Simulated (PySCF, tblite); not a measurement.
# C₄H₈B₂BrF: geometry, infrared bands and NMR shifts

Aim: predict the infrared bands and NMR shifts of C₄H₈B₂BrF (`C=CCBCB(F)Br`).

Programs: tblite 0.8.0 and PySCF 2.14.0, with density-fitted response routines of our own. Each step states its level of theory. These are calculated values for one molecule in the gas phase, unless marked as measured. Atoms count from 0, in the outputs and in this text.

### 1 The molecule as given

16 atoms, charge 0, multiplicity 1; geometry from: force field or distance geometry start.

Bonds of the start (Å): C0–C1 1.33, C1–C2 1.52, C2–B3 1.59, B3–C4 1.59, C4–B5 1.59, B5–F6 1.45, B5–Br7 2.01, C0–H8 1.08, C0–H9 1.09, C1–H10 1.09, C2–H11 1.11, C2–H12 1.11, B3–H13 1.18, C4–H14 1.10, C4–H15 1.11.

### 2 Relaxing the molecule with GFN2-xTB

What the job is given:

```
{"job": {"kind": "relax", "xc": "GFN2-xTB", "basis": "xTB"}, "charge": 0, "multiplicity": 1}
C     -1.823000     1.091000    -0.918600
C     -1.960700    -0.013700    -0.196200
C     -0.862900    -0.481700     0.748800
B      0.298300    -1.192100    -0.072700
C      1.807300    -0.711200     0.066800
B      1.985700     0.709000    -0.636600
F      1.765300     0.859500    -2.057600
Br     2.393500     2.331100     0.479800
H     -0.929900     1.699800    -0.860100
H     -2.639700     1.400800    -1.573800
H     -2.873800    -0.600900    -0.259600
H     -1.301500    -1.217500     1.460500
H     -0.480100     0.380800     1.340300
H      0.058600    -2.169100    -0.698300
H      2.473400    -1.431900    -0.438500
H      2.081800    -0.645100     1.144600
```

Command:

```
$ OMP_NUM_THREADS=1 python probes_run.py task.json out
```

This one command runs all jobs of the session in turn.

The log of the run:

```text
step      E/eV     max force
  0    -651.55680    3.472
  1    -651.81582    2.192
  2    -651.90374    3.595
  3    -652.00082    0.712
  4    -652.02817    0.384
  5    -652.04147    0.268
  6    -652.04549    0.210
  7    -652.05148    0.200
  8    -652.05413    0.125
  9    -652.05572    0.109
 10    -652.05770    0.097
 11    -652.05947    0.098
 12    -652.06160    0.116
 13    -652.06394    0.151
 14    -652.06643    0.150
 15    -652.06874    0.154
 16    -652.07114    0.136
 17    -652.07379    0.137
 18    -652.07637    0.118
 19    -652.07847    0.108
 20    -652.08029    0.123
 21    -652.08243    0.121
 22    -652.08529    0.156
 23    -652.08850    0.137
 24    -652.09154    0.158
 25    -652.09447    0.166
 26    -652.09731    0.126
 27    -652.09965    0.103
 28    -652.10135    0.081
 29    -652.10262    0.081
 30    -652.10385    0.088
 31    -652.10530    0.100
 32    -652.10684    0.092
 33    -652.10822    0.107
 34    -652.10943    0.098
 35    -652.11086    0.100
 36    -652.11281    0.110
 37    -652.11612    0.122
 38    -652.11850    0.139
 39    -652.12155    0.149
 40    -652.12465    0.144
 41    -652.12807    0.142
 42    -652.13096    0.133
 43    -652.13312    0.121
 44    -652.13419    0.118
 45    -652.13566    0.093
 46    -652.13676    0.081
 47    -652.13895    0.100
 48    -652.14024    0.111
 49    -652.14217    0.101
 50    -652.14358    0.082
 51    -652.14482    0.080
 52    -652.14567    0.069
 53    -652.14637    0.072
 54    -652.14707    0.078
 55    -652.14788    0.084
 56    -652.14876    0.085
 57    -652.14964    0.089
 58    -652.15050    0.088
 59    -652.15124    0.091
 60    -652.15234    0.163
 61    -652.15364    0.146
 62    -652.15586    0.087
 63    -652.15671    0.121
 64    -652.15755    0.075
 65    -652.15836    0.081
 66    -652.15935    0.080
 67    -652.16048    0.144
 68    -652.16152    0.084
 69    -652.16218    0.049
 70    -652.16249    0.047
 71    -652.16283    0.045
 72    -652.16339    0.058
 73    -652.16398    0.065
 74    -652.16454    0.059
 75    -652.16506    0.050
 76    -652.16556    0.057
 77    -652.16597    0.052
 78    -652.16628    0.047
 79    -652.16656    0.062
 80    -652.16690    0.049
 81    -652.16734    0.055
 82    -652.16775    0.044
 83    -652.16800    0.035
 84    -652.16822    0.040
 85    -652.16851    0.038
 86    -652.16888    0.052
 87    -652.16924    0.041
 88    -652.16950    0.041
 89    -652.16969    0.037
 90    -652.16993    0.034
 91    -652.17021    0.032
 92    -652.17045    0.030
 93    -652.17061    0.030
 94    -652.17074    0.036
 95    -652.17090    0.042
 96    -652.17112    0.042
 97    -652.17137    0.031
 98    -652.17156    0.028
 99    -652.17170    0.038
100    -652.17185    0.046
101    -652.17206    0.049
102    -652.17227    0.038
103    -652.17239    0.024
104    -652.17246    0.022
105    -652.17254    0.024
106    -652.17267    0.026
107    -652.17289    0.033
108    -652.17311    0.029
109    -652.17323    0.020
110    -652.17329    0.018
111    -652.17333    0.018
112    -652.17340    0.024
113    -652.17350    0.028
114    -652.17359    0.021
115    -652.17366    0.020
116    -652.17371    0.021
117    -652.17377    0.021
118    -652.17387    0.027
119    -652.17397    0.026
120    -652.17404    0.021
121    -652.17410    0.016
122    -652.17415    0.015
123    -652.17420    0.019
124    -652.17425    0.019
125    -652.17428    0.014
126    -652.17429    0.007
```

Hardware: 1 thread of Arm Neoverse N1, shared host.

The steps of the relaxation: (not every step is listed)

```csv
step,energy from step 0 (eV),largest force (eV/Å)
0,0.0000,3.4718
1,-0.2590,2.1923
2,-0.3469,3.5954
3,-0.4440,0.7122
4,-0.4714,0.3836
5,-0.4847,0.2683
6,-0.4887,0.2105
7,-0.4947,0.1999
8,-0.4973,0.1247
19,-0.5217,0.1085
30,-0.5471,0.0882
41,-0.5713,0.1417
52,-0.5889,0.0686
63,-0.5999,0.1208
74,-0.6077,0.0590
85,-0.6117,0.0381
96,-0.6143,0.0416
107,-0.6161,0.0329
118,-0.6171,0.0275
121,-0.6173,0.0161
122,-0.6174,0.0154
123,-0.6174,0.0190
124,-0.6175,0.0193
125,-0.6175,0.0137
126,-0.6175,0.0067
```

Close pairs (by a distance rule), those that changed most:

```csv
bond,before (Å),after (Å),change (Å)
B5–Br7,2.011,1.878,-0.133
B5–F6,1.446,1.318,-0.128
C4–B5,1.595,1.570,-0.025
C4–H15,1.114,1.091,-0.023
C2–H12,1.114,1.092,-0.022
C2–H11,1.114,1.095,-0.019
C1–C2,1.522,1.504,-0.018
C0–H9,1.092,1.077,-0.015
```

The next job starts from the end point, and lists it.

### 3 Vibrational analysis with GFN2-xTB

What the job is given:

```
{"job": {"kind": "ir", "xc": "GFN2-xTB", "basis": "xTB"}, "charge": 0, "multiplicity": 1}
C     -2.042689     1.305260    -0.557764
C     -1.841115     0.029098    -0.288463
C     -0.824431    -0.471977     0.700449
B      0.345688    -1.202654    -0.063346
C      1.850838    -0.749055     0.152109
B      2.093286     0.465251    -0.813031
F      2.534555     0.288906    -2.042119
Br     1.713826     2.241212    -0.334356
H     -1.490102     2.087665    -0.063433
H     -2.775367     1.622816    -1.279910
H     -2.403976    -0.737296    -0.805019
H     -1.329328    -1.189355     1.355307
H     -0.489585     0.359606     1.323130
H      0.105143    -2.035119    -0.851167
H      2.537045    -1.560484    -0.091772
H      2.008611    -0.444929     1.187979
```

The log of the run:

```text
mode    cm-1     km/mol
  1      25.9      0.50
  2      40.3      0.02
  3      50.7      1.11
  4      96.7      0.64
  5     147.2      2.95
  6     216.0      2.05
  7     268.6      0.39
  8     302.1     17.00
  9     345.0      5.23
 10     419.6      3.56
 11     455.0     39.14
 12     536.6     13.70
 13     607.2      4.64
 14     651.9     17.19
 15     794.6     76.37
 16     821.2      7.51
 17     891.0     20.33
 18     893.5     23.68
 19     933.6      4.22
 20     986.8    145.80
 21     991.2     71.44
 22    1024.1     38.46
 23    1037.8     93.48
 24    1071.7     43.38
 25    1097.3    258.06
 26    1139.9     72.10
 27    1151.1    161.30
 28    1249.6    195.04
 29    1258.6    183.40
 30    1297.8     13.93
 31    1413.5      3.04
 32    1457.7      3.81
 33    1462.2     11.92
 34    1711.2     19.20
 35    2640.8    110.65
 36    2937.1     20.91
 37    2981.5     17.95
 38    2989.7     38.10
 39    2994.0     22.42
 40    3055.5     48.77
 41    3100.5     15.49
 42    3127.0     55.08
```

Hardware: 1 thread of Arm Neoverse N1, shared host.

Which atoms move in the most intense modes:

```csv
cm⁻¹,km/mol,atoms
795,76.4,"C2 22 %, H11 20 %, B3 17 %, C4 14 %"
987,145.8,"C4 26 %, H13 21 %, B5 16 %, B3 15 %"
1038,93.5,"B5 20 %, H14 18 %, H15 15 %, H10 10 %"
1097,258.1,"H14 45 %, H15 16 %, C4 16 %"
1151,161.3,"B3 20 %, C2 16 %, C1 15 %, H13 12 %"
1250,195.0,"H12 33 %, B5 23 %"
1259,183.4,"B5 44 %, F6 15 %, H12 12 %"
2641,110.7,H13 92 %
```

### 4 Shielding tensors: PBE0/pcSseg-1

Same as in step 3 but for these lines:

```diff
@@ -1,2 +1,2 @@
-{"job": {"kind": "ir", "xc": "GFN2-xTB", "basis": "xTB"}, "charge": 0, "multiplicity": 1}
+{"job": {"kind": "nmr", "xc": "PBE0", "basis": "pcSseg-1"}, "charge": 0, "multiplicity": 1}
 C     -2.042689     1.305260    -0.557764
```

Level: GIAO PBE0/pcSseg-1 NMR shielding, non-relativistic, gas phase.

The log of the run:

```text
coarse grid: 63488 points
cycle   1  E = -2879.9668197629  dE = -3.654e-01  |g| = 8.979e-01  |ddm| = 3.610e+00
cycle   2  E = -2879.9365797750  dE =  3.024e-02  |g| = 8.460e-01  |ddm| = 9.221e-01
cycle   3  E = -2880.0446469141  dE = -1.081e-01  |g| = 2.179e-01  |ddm| = 6.197e-01
cycle   4  E = -2880.0509801298  dE = -6.333e-03  |g| = 5.564e-02  |ddm| = 1.414e-01
cycle   5  E = -2880.0515509010  dE = -5.708e-04  |g| = 8.869e-03  |ddm| = 4.426e-02
cycle   6  E = -2880.0515686074  dE = -1.771e-05  |g| = 1.622e-03  |ddm| = 8.733e-03
cycle   7  E = -2880.0515690339  dE = -4.265e-07  |g| = 9.296e-04  |ddm| = 2.150e-03
final grid: 134904 points
cycle   8  E = -2880.0516017788  dE =  2.700e-07  |g| = 1.441e-03  |ddm| = 2.584e-03
cycle   9  E = -2880.0516008808  dE =  8.980e-07  |g| = 2.341e-03  |ddm| = 3.095e-03
cycle  10  E = -2880.0516023295  dE = -1.449e-06  |g| = 1.744e-04  |ddm| = 1.917e-03
cycle  11  E = -2880.0516023376  dE = -8.121e-09  |g| = 1.589e-05  |ddm| = 1.585e-04
cycle  12  E = -2880.0516023377  dE = -5.684e-11  |g| = 3.895e-06  |ddm| = 1.983e-05
converged SCF energy = -2880.0516023377

GIAO shielding tensors (ppm)
atom      isotropic    diamagn.    paramagn.     s11        s22        s33       span
  0 C       61.910     254.912    -193.002    -52.636     78.857    159.508    212.144
  1 C       48.274     258.090    -209.815    -68.923     55.141    158.605    227.528
  2 C      142.767     252.372    -109.605    118.084    144.302    165.917     47.833
  3 B       17.976     193.101    -175.125    -47.572    -20.447    121.946    169.517
  4 C      143.701     258.255    -114.554     87.920    153.862    189.322    101.402
  5 B       51.618     192.088    -140.470      8.194     70.528     76.133     67.939
  6 F      161.801     464.209    -302.408      0.772     99.660    384.972    384.200
  7 Br    2238.683    3126.535    -887.852   1652.204   2396.940   2666.905   1014.701
  8 H       26.136      32.862      -6.726     22.073     27.011     29.323      7.250
  9 H       26.378      29.238      -2.860     23.595     25.750     29.789      6.194
 10 H       25.539      31.515      -5.976     23.773     25.701     27.142      3.369
 11 H       29.168      30.584      -1.416     24.891     28.034     34.579      9.688
 12 H       28.577      34.410      -5.832     27.013     28.345     30.374      3.362
 13 H       24.246      31.346      -7.100     18.569     26.943     27.227      8.658
 14 H       28.993      29.301      -0.308     26.042     26.681     34.255      8.213
 15 H       29.111      32.426      -3.316     26.586     28.039     32.707      6.121
```

Wall time 78 s (1 thread of Arm Neoverse N1, shared host); peak memory 0.8 GiB.

The references, computed at this level on geometries of the same kind, shield at (ppm): 1H TMS 31.72, 13C TMS 186.9, 19F CFCl3 170.9, 11B BF3·OEt2 100.1, 79Br HBr 2622. Their shielding less the atom's gives the shift. The references are single molecules in the gas phase, so shifts against H2O, NH3, PH3, H3PO4 or CFCl3 are not on the usual liquid scales and can be off by tens of ppm. Atoms listed in one row are averaged.

```csv
atoms,environment,σ (ppm),δ (ppm),δ scaled to CDCl3
C1,alkene CH,48.3,138.7,133.4
C0,terminal =CH2 carbon,61.9,125.0,120.1
C2,allylic sp3 CH2 bonded to B,142.8,44.2,41.2
C4,sp3 CH2 bonded to 2 B,143.7,43.2,40.3
H13,hydrogen on a boron bonded to 2 C,24.25,7.47,–
H10,hydrogen on an alkene CH,25.54,6.18,5.93
H8,hydrogen on a terminal =CH2 carbon,26.14,5.58,5.37
H9,hydrogen on a terminal =CH2 carbon,26.38,5.34,5.14
"H11, H12",hydrogen on an allylic sp3 CH2 bonded to B,28.87,2.84,2.79
"H14, H15",hydrogen on an sp3 CH2 bonded to 2 B,29.05,2.67,2.62
B3,"boron bonded to 2 C, H",18.0,82.1,–
B5,"boron bonded to C, Br, F",51.6,48.4,–
F6,fluorine bonded to B,161.8,9.1,–
Br7,bromine bonded to B,2239,383,–
```

The scaled column applies a straight-line fit of computed shieldings to shifts measured in CDCl3, with any fitted terms for Cl, Br or S neighbours, and one for carbons that bear F (root-mean-square error 0.16 ppm for H, 1.9 ppm for C).

The run also stored atomic charges by several schemes (e):

```csv
atoms,Mulliken,IAO,Hirshfeld,ESP fit
C0,-0.15,-0.33,-0.11,-0.58
C1,-0.28,-0.11,-0.03,0.04
C2,-0.36,-0.41,-0.14,-0.33
B3,0.30,0.22,0.19,0.38
C4,-0.62,-0.57,-0.22,-0.34
B5,0.60,0.41,0.23,0.37
F6,-0.26,-0.29,-0.12,-0.21
Br7,-0.22,-0.02,-0.03,-0.13
```

Mayer bond orders: C0–C1 1.98, C1–C2 1.02, C2–B3 0.99, B3–C4 0.99, C4–B5 1.00, B5–F6 1.15, B5–Br7 1.10.

The fields below are evaluated on a grid from the run's orbitals.

Frontier orbitals at PBE0/pcSseg-1, with the share of their density that lies nearest to each atom:

```csv
orbital,energy (eV),lies on
HOMO,-7.32,C0 36 %; C1 28 %; C2 6 %
LUMO,-1.73,B3 37 %; B5 21 %; H13 10 %
```

ELF in a plane through or near 6 of the atoms.

Values, 10 rows by 14 columns:
```
0.00 0.00 0.00 0.00 0.00 0.00 0.00 0.00 0.00 0.00 0.00 0.00 0.00 0.00
0.00 0.00 0.00 0.00 0.27 0.59 0.52 0.20 0.00 0.00 0.00 0.00 0.00 0.00
0.00 0.00 0.00 0.01 0.36 0.80 0.86 0.68 0.01 0.02 0.01 0.00 0.00 0.00
0.00 0.00 0.00 0.05 0.36 0.82 0.73 0.43 0.05 0.68 0.40 0.56 0.04 0.00
0.00 0.00 0.01 0.14 0.33 0.26 0.14 0.01 0.27 0.33 0.50 0.74 0.09 0.00
0.00 0.00 0.37 0.90 0.50 0.75 0.39 0.69 0.79 0.41 0.69 0.24 0.02 0.00
0.00 0.00 0.60 0.99 0.77 0.77 0.19 0.87 0.46 0.42 0.32 0.05 0.00 0.00
0.00 0.00 0.00 0.01 0.02 0.03 0.09 0.06 0.31 0.01 0.00 0.00 0.00 0.00
0.00 0.00 0.00 0.00 0.00 0.00 0.00 0.00 0.00 0.00 0.00 0.00 0.00 0.00
0.00 0.00 0.00 0.00 0.00 0.00 0.00 0.00 0.00 0.00 0.00 0.00 0.00 0.00
```
The map spans 11.4 Å across and 10.2 Å up, centred on the molecule. Atoms in the plane (x, y in Å): C0 (2.3, 0.8), C1 (1.8, -0.4), B3 (-0.6, -1.0), C4 (-2.0, -0.3), B5 (-1.9, 1.2), H14 (-2.9, -0.8).

log10 of the density (e/Å³) in the same plane.

Ten even steps from ' ' (-4.0) to '@' (1.5):
```
                  ........                              
              ..::--------::::..                        
            ..::--========----::..                      
          ..::--==++++++++++==--::......                
        ....--==++********++++==--::--::::::....        
        ..::--==++**####****++==----======----::..      
        ::--==++****##****++++====++****++++==--::..    
      ..::--==++**%%##**++======++**######**++==--..    
      ..::--==****%%****++======++**##@@##**++==--::    
      ::--==++**######**++==++++**########**++==--..    
    ..::====**####%%##**********####%%##**++==--::..    
    ..::==++**##########%%############**++==----..      
      ::--==++**********######********++++==--::..      
      ..::--========++++++++++++++++====----::..        
        ....::::------==============--::::..            
            ......::::--------------::....              
                    ..................                  
                                                        
                                                        
                                                        
```
The map spans 11.4 Å across and 10.2 Å up, centred on the molecule. Atoms in the plane (x, y in Å): C0 (2.3, 0.8), C1 (1.8, -0.4), B3 (-0.6, -1.0), C4 (-2.0, -0.3), B5 (-1.9, 1.2), H14 (-2.9, -0.8).

On the surface of density 0.002 e/bohr³ the electrostatic potential runs from -0.68 V near F6 to 1.47 V near B5.

### 5 Results

| quantity | value |
| --- | --- |
| strongest single infrared mode (GFN2-xTB) | 1097 cm⁻¹, 258 km/mol |
| zero-point energy (GFN2-xTB) | 72.4 kcal/mol |
| 13C shifts against TMS (PBE0/pcSseg-1) | 138.7, 125.0, 44.2, 43.2 ppm |
| 1H shifts against TMS (PBE0/pcSseg-1, means over atoms taken as alike) | 7.47, 6.18, 5.58, 5.34, 2.84, 2.67 ppm |
| 11B shifts against BF3·OEt2 (PBE0/pcSseg-1) | 82.1, 48.4 ppm |
| 19F shifts against CFCl3 (PBE0/pcSseg-1) | 9.1 ppm |
| 79Br shifts against HBr (PBE0/pcSseg-1) | 383 ppm |
| surface potential, least and greatest | -0.68 V and 1.47 V |

Over 126 steps the energy fell by 0.617 eV; of the close pairs, B5–Br7 changed most, 2.011 to 1.878 Å. No mode is imaginary among the 42: a minimum at this level. The strongest single mode, at 1097 cm⁻¹, has its largest shares on H14, H15 and C4 (the list is cut at 3 atoms). Unscaled tight-binding wavenumbers are off by several per cent, some by more. Its intensities can rank the bands wrongly. C1 (alkene CH) lies farthest downfield among carbon, at 138.7 ppm; the olefinic region. At PBE0/pcSseg-1: Shielding is most anisotropic at Br7 (span 1015 ppm, paramagnetic term -888 ppm). By nearest atom (PBE0/pcSseg-1), the HOMO sits on C0 36 %; C1 28 % and the LUMO on B3 37 %; B5 21 %. Spin-orbit coupling is left out, which matters for shieldings and couplings at and beside the heavy atoms.
